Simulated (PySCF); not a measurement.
**[Bi(SH)4]−: forces at shaken geometries**

Aim: move all atoms of relaxed [Bi(SH)4]− at random and read energies and forces. The structure is generated, not taken from experiment.

Computed with PySCF 2.14.0. Level: PBE0, Bi def2-SVP with ECP60, S def2-SVP, H def2-SVP; scalar-relativistic core potentials, no spin–orbit coupling.

3 further runs of the same task are left out: 2 for a known fault of the program, 1 that didn't finish.

**1. Starting geometry**

9 atoms, charge -1, spin multiplicity 1.

Bond lengths: Bi1–S2 2.714 Å, Bi1–S4 2.781 Å, Bi1–S6 2.574 Å, Bi1–S8 2.751 Å, S2–H3 1.351 Å, S4–H5 1.353 Å, S6–H7 1.354 Å, S8–H9 1.351 Å. Angles: S2–Bi1–S4 114.7°, S2–Bi1–S6 91.0°, S2–Bi1–S8 115.7°, S4–Bi1–S6 84.0°, S4–Bi1–S8 128.7°, S6–Bi1–S8 86.0°, Bi1–S2–H3 89.8°, Bi1–S4–H5 90.8°, Bi1–S6–H7 91.2°, Bi1–S8–H9 93.1°.

Coordinates:

```xyz
9
charge -1, multiplicity 1
Bi   -0.6404    0.0170   -0.0886
S    -0.1453   -1.0742    2.3464
H     0.8709   -0.2028    2.5255
S     0.8571   -1.0576   -2.1710
H     0.1647   -2.2172   -2.0968
S     1.3621    1.6134    0.1711
H     2.1928    0.7090   -0.3986
S    -2.2009    2.2830   -0.0840
H    -1.1354    3.1046   -0.2041
```

Formal oxidation states: Bi +3. An earlier session relaxed this geometry at PBE0, Bi def2-SVP with ECP60, S def2-SVP, H def2-SVP (singlet, point group C1).

Its energy there is -1808.902235 Eh.

**2. Atoms moved at random, σ = 0.06 Å**

run.py (the lines that set the calculation) reads:

```python
mol = gto.M(atom='''
Bi    -0.65580     0.07355    -0.04671
S     -0.09669    -1.06008     2.33605
H      0.89057    -0.24858     2.52238
S      0.91855    -1.01917    -2.18890
H      0.14774    -2.20194    -2.10362
S      1.38613     1.62768     0.17847
H      2.13279     0.62436    -0.40614
S     -2.23281     2.32285    -0.02129
H     -1.16480     3.05671    -0.27024''',
    basis={'Bi': 'def2-SVP', 'S': 'def2-SVP', 'H': 'def2-SVP'},
    ecp={'Bi': 'def2-SVP'},
    charge=-1, spin=0)
mf = dft.RKS(mol, xc='PBE0')
mf.grids.atom_grid = (50, 194)
mf = mf.density_fit()  # fitting sets: Bi def2-universal-JKFIT, S def2-universal-JKFIT, H def2-universal-JKFIT
mf.conv_tol = 1e-08; mf.max_cycle = 55
mf.kernel(dm0)  # dm0: the density of the relaxed state
```

On the command line:

```bash
$ OMP_NUM_THREADS=2 python run.py
```

Log:

```text
init E= -1808.89047952889
  HOMO = -0.0757715750588359  LUMO = 0.0774314574102126  gap/eV = 4.16887
cycle= 1 E= -1808.89489083665  delta_E= -0.00441  |g|= 0.063  |ddm|= 0.293
  HOMO = -0.065515366359767  LUMO = 0.0848875501165247  gap/eV = 4.09267
cycle= 2 E= -1808.89366507093  delta_E= 0.00123  |g|= 0.0862  |ddm|= 0.291
  HOMO = -0.0697935280240521  LUMO = 0.0837984695521648  gap/eV = 4.17945
cycle= 3 E= -1808.89666954831  delta_E= -0.003  |g|= 0.011  |ddm|= 0.172
  HOMO = -0.0696452580310382  LUMO = 0.0833181678982974  gap/eV = 4.16235
cycle= 4 E= -1808.89670865764  delta_E= -3.91e-05  |g|= 0.00258  |ddm|= 0.0194
  HOMO = -0.069783329579604  LUMO = 0.0834140728498789  gap/eV = 4.16871
cycle= 5 E= -1808.89671093177  delta_E= -2.27e-06  |g|= 0.00111  |ddm|= 0.00606
  HOMO = -0.0697923640820093  LUMO = 0.0833527544699696  gap/eV = 4.16729
cycle= 6 E= -1808.89671137425  delta_E= -4.42e-07  |g|= 0.000313  |ddm|= 0.00232
  HOMO = -0.0697718085597525  LUMO = 0.0833727182218011  gap/eV = 4.16727
cycle= 7 E= -1808.89671141211  delta_E= -3.79e-08  |g|= 6.71e-05  |ddm|= 0.00061
  HOMO = -0.0697750157972848  LUMO = 0.0833703902421941  gap/eV = 4.16730
cycle= 8 E= -1808.89671141375  delta_E= -1.64e-09  |g|= 2.69e-05  |ddm|= 0.000168
  HOMO = -0.0697727688063773  LUMO = 0.0833716782233071  gap/eV = 4.16727
Extra cycle  E= -1808.89671141341  delta_E= 3.33e-10  |g|= 4.07e-05  |ddm|= 0.00012
converged SCF energy = -1808.89671141341
```

It took 11 s on 2 threads of Intel Xeon Platinum 8259CL at 2.50GHz (Skylake/Cascade Lake), shared host.

It gives: E = -1808.896711 Eh (+0.150 eV from the relaxed state), HOMO -1.90 eV, LUMO 2.27 eV, Mulliken charge on Bi1 +0.64 e, largest force component 1.452 eV/Å. 

| atom | Fx | Fy | Fz (eV/Å) |
| --- | --- | --- | --- |
| Bi1 | 0.270 | -0.118 | -0.307 |
| S2 | -1.452 | -1.138 | -0.219 |
| H3 | 1.388 | 1.157 | 0.242 |
| S4 | -1.033 | -1.014 | 0.358 |
| H5 | 0.788 | 1.094 | -0.112 |
| S6 | 0.249 | -0.505 | -0.242 |
| H7 | -0.273 | 0.514 | 0.244 |
| S8 | -0.627 | -0.547 | 0.194 |
| H9 | 0.690 | 0.557 | -0.157 |

**3. Atoms moved at random, σ = 0.06 Å**

run.py (the lines that set the calculation) reads:

```python
mol = gto.M(atom='''
Bi    -0.54673    -0.02642    -0.10182
S     -0.12204    -1.08628     2.40413
H      0.88207    -0.12125     2.53619
S      0.79676    -1.08460    -2.22582
H      0.19060    -2.24645    -2.03183
S      1.36574     1.61389     0.19681
H      2.15275     0.74746    -0.44685
S     -2.27454     2.33288    -0.01940
H     -1.11895     3.04615    -0.31141''',
    basis={'Bi': 'def2-SVP', 'S': 'def2-SVP', 'H': 'def2-SVP'},
    ecp={'Bi': 'def2-SVP'},
    charge=-1, spin=0)
mf = dft.RKS(mol, xc='PBE0')
mf.grids.atom_grid = (50, 194)
mf = mf.density_fit()  # fitting sets: Bi def2-universal-JKFIT, S def2-universal-JKFIT, H def2-universal-JKFIT
mf.conv_tol = 1e-08; mf.max_cycle = 55
mf.kernel(dm0)  # dm0: the density of the relaxed state
```

On the command line:

```bash
$ OMP_NUM_THREADS=2 python run.py
```

Log:

```text
init E= -1808.87683733169
  HOMO = -0.0848355924220908  LUMO = 0.0746340902249581  gap/eV = 4.33939
cycle= 1 E= -1808.89196958316  delta_E= -0.0151  |g|= 0.0886  |ddm|= 0.442
  HOMO = -0.0538711665752847  LUMO = 0.0857560832316676  gap/eV = 3.79945
cycle= 2 E= -1808.88830949663  delta_E= 0.00366  |g|= 0.134  |ddm|= 0.449
  HOMO = -0.0670608056240437  LUMO = 0.0873149121041115  gap/eV = 4.20078
cycle= 3 E= -1808.89560205408  delta_E= -0.00729  |g|= 0.0146  |ddm|= 0.265
  HOMO = -0.0677610527599249  LUMO = 0.0863264013611072  gap/eV = 4.19293
cycle= 4 E= -1808.89566772797  delta_E= -6.57e-05  |g|= 0.00514  |ddm|= 0.0314
  HOMO = -0.0679056472402453  LUMO = 0.0866407220303538  gap/eV = 4.20542
cycle= 5 E= -1808.89567662673  delta_E= -8.9e-06  |g|= 0.00206  |ddm|= 0.0116
  HOMO = -0.067916080287288  LUMO = 0.0865201916137246  gap/eV = 4.20243
cycle= 6 E= -1808.89567818501  delta_E= -1.56e-06  |g|= 0.000469  |ddm|= 0.0043
  HOMO = -0.0678921350920226  LUMO = 0.0865454023977692  gap/eV = 4.20246
cycle= 7 E= -1808.89567828599  delta_E= -1.01e-07  |g|= 0.000115  |ddm|= 0.00115
  HOMO = -0.0678943502872013  LUMO = 0.0865516561890379  gap/eV = 4.20269
cycle= 8 E= -1808.89567829113  delta_E= -5.14e-09  |g|= 4.55e-05  |ddm|= 0.000294
  HOMO = -0.0678896139332031  LUMO = 0.0865442560801955  gap/eV = 4.20236
Extra cycle  E= -1808.89567829074  delta_E= 3.91e-10  |g|= 5.9e-05  |ddm|= 0.000198
converged SCF energy = -1808.89567829074
```

It took 10 s on 2 threads of Intel Xeon Platinum 8259CL at 2.50GHz (Skylake/Cascade Lake), shared host.

It gives: E = -1808.895678 Eh (+0.178 eV from the relaxed state), HOMO -1.85 eV, LUMO 2.35 eV, Mulliken charge on Bi1 +0.64 e, largest force component 1.206 eV/Å. 

| atom | Fx | Fy | Fz (eV/Å) |
| --- | --- | --- | --- |
| Bi1 | -1.018 | 0.403 | 0.516 |
| S2 | 0.840 | 0.831 | -0.195 |
| H3 | -0.795 | -0.801 | -0.051 |
| S4 | 0.553 | 0.616 | -0.227 |
| H5 | -0.363 | -0.684 | 0.108 |
| S6 | -0.041 | 0.384 | 0.145 |
| H7 | 0.418 | -0.243 | -0.224 |
| S8 | 1.206 | -0.128 | -0.264 |
| H9 | -0.800 | -0.378 | 0.193 |

**4. Atoms moved at random, σ = 0.1 Å**

run.py (the lines that set the calculation) reads:

```python
mol = gto.M(atom='''
Bi    -0.64829     0.00396    -0.19408
S     -0.20584    -0.97462     2.35667
H      0.91313    -0.12835     2.61105
S      0.82083    -1.05295    -2.18942
H      0.13548    -2.18367    -2.08130
S      1.38196     1.53776     0.13177
H      2.20221     0.73016    -0.25212
S     -2.27221     2.16908    -0.11432
H     -1.00162     3.07400    -0.26826''',
    basis={'Bi': 'def2-SVP', 'S': 'def2-SVP', 'H': 'def2-SVP'},
    ecp={'Bi': 'def2-SVP'},
    charge=-1, spin=0)
mf = dft.RKS(mol, xc='PBE0')
mf.grids.atom_grid = (50, 194)
mf = mf.density_fit()  # fitting sets: Bi def2-universal-JKFIT, S def2-universal-JKFIT, H def2-universal-JKFIT
mf.conv_tol = 1e-08; mf.max_cycle = 55
mf.kernel(dm0)  # dm0: the density of the relaxed state
```

On the command line:

```bash
$ OMP_NUM_THREADS=2 python run.py
```

Log:

```text
init E= -1808.87082840529
  HOMO = -0.0768084898034376  LUMO = 0.0748958491612248  gap/eV = 4.12809
cycle= 1 E= -1808.8617386756  delta_E= 0.00909  |g|= 0.127  |ddm|= 0.417
  HOMO = -0.060074631620713  LUMO = 0.0840801739534218  gap/eV = 3.92265
cycle= 2 E= -1808.86084141695  delta_E= 0.000897  |g|= 0.138  |ddm|= 0.437
  HOMO = -0.0637477005022371  LUMO = 0.0854370014644581  gap/eV = 4.05952
cycle= 3 E= -1808.86792861942  delta_E= -0.00709  |g|= 0.025  |ddm|= 0.263
  HOMO = -0.0643624020392086  LUMO = 0.0849855849445679  gap/eV = 4.06397
cycle= 4 E= -1808.86814939699  delta_E= -0.000221  |g|= 0.00438  |ddm|= 0.0479
  HOMO = -0.0646482885683348  LUMO = 0.0850013034474481  gap/eV = 4.07217
cycle= 5 E= -1808.86815639167  delta_E= -6.99e-06  |g|= 0.0013  |ddm|= 0.00869
  HOMO = -0.0645784364032763  LUMO = 0.0849312619030497  gap/eV = 4.06837
cycle= 6 E= -1808.86815694303  delta_E= -5.51e-07  |g|= 0.000427  |ddm|= 0.00282
  HOMO = -0.0645825122736058  LUMO = 0.0849584233663968  gap/eV = 4.06922
cycle= 7 E= -1808.86815701147  delta_E= -6.84e-08  |g|= 0.000114  |ddm|= 0.000971
  HOMO = -0.0645837016575633  LUMO = 0.0849622879736482  gap/eV = 4.06935
cycle= 8 E= -1808.86815701622  delta_E= -4.75e-09  |g|= 4.62e-05  |ddm|= 0.000287
  HOMO = -0.0645816405538291  LUMO = 0.0849548302378532  gap/eV = 4.06909
Extra cycle  E= -1808.86815701548  delta_E= 7.35e-10  |g|= 6.48e-05  |ddm|= 0.000197
converged SCF energy = -1808.86815701548
```

Wall time 10 s (2 threads of Intel Xeon Platinum 8259CL at 2.50GHz (Skylake/Cascade Lake), shared host).

Read off: E = -1808.868157 Eh (+0.927 eV from the relaxed state), HOMO -1.76 eV, LUMO 2.31 eV, Mulliken charge on Bi1 +0.66 e, largest force component 3.868 eV/Å. 

| atom | Fx | Fy | Fz (eV/Å) |
| --- | --- | --- | --- |
| Bi1 | -0.062 | -0.342 | 0.827 |
| S2 | 1.210 | 0.883 | 0.156 |
| H3 | -1.330 | -0.939 | -0.399 |
| S4 | 0.670 | 0.407 | -0.448 |
| H5 | -0.386 | -0.630 | 0.009 |
| S6 | -3.506 | 3.868 | 1.691 |
| H7 | 3.444 | -3.611 | -1.740 |
| S8 | 2.731 | 2.199 | -0.423 |
| H9 | -2.770 | -1.834 | 0.327 |

**5. The displacements side by side**

| σ (Å) | energy rise (eV) | harmonic estimate −½ F·u (eV) | largest force component (eV/Å) |
| --- | --- | --- | --- |
| 0.06 | 0.150 | 0.149 | 1.45 |
| 0.06 | 0.178 | 0.176 | 1.21 |
| 0.1 | 0.927 | 0.873 | 3.87 |

Every displacement raises the energy. For a harmonic well the rise equals −½ F·u; the two differ by at most 6 % here (a move with σ = 0.1 Å), from anharmonicity, the grid and the small forces left at the relaxed point. The bases are small and lack diffuse functions. Spin–orbit coupling is left out.
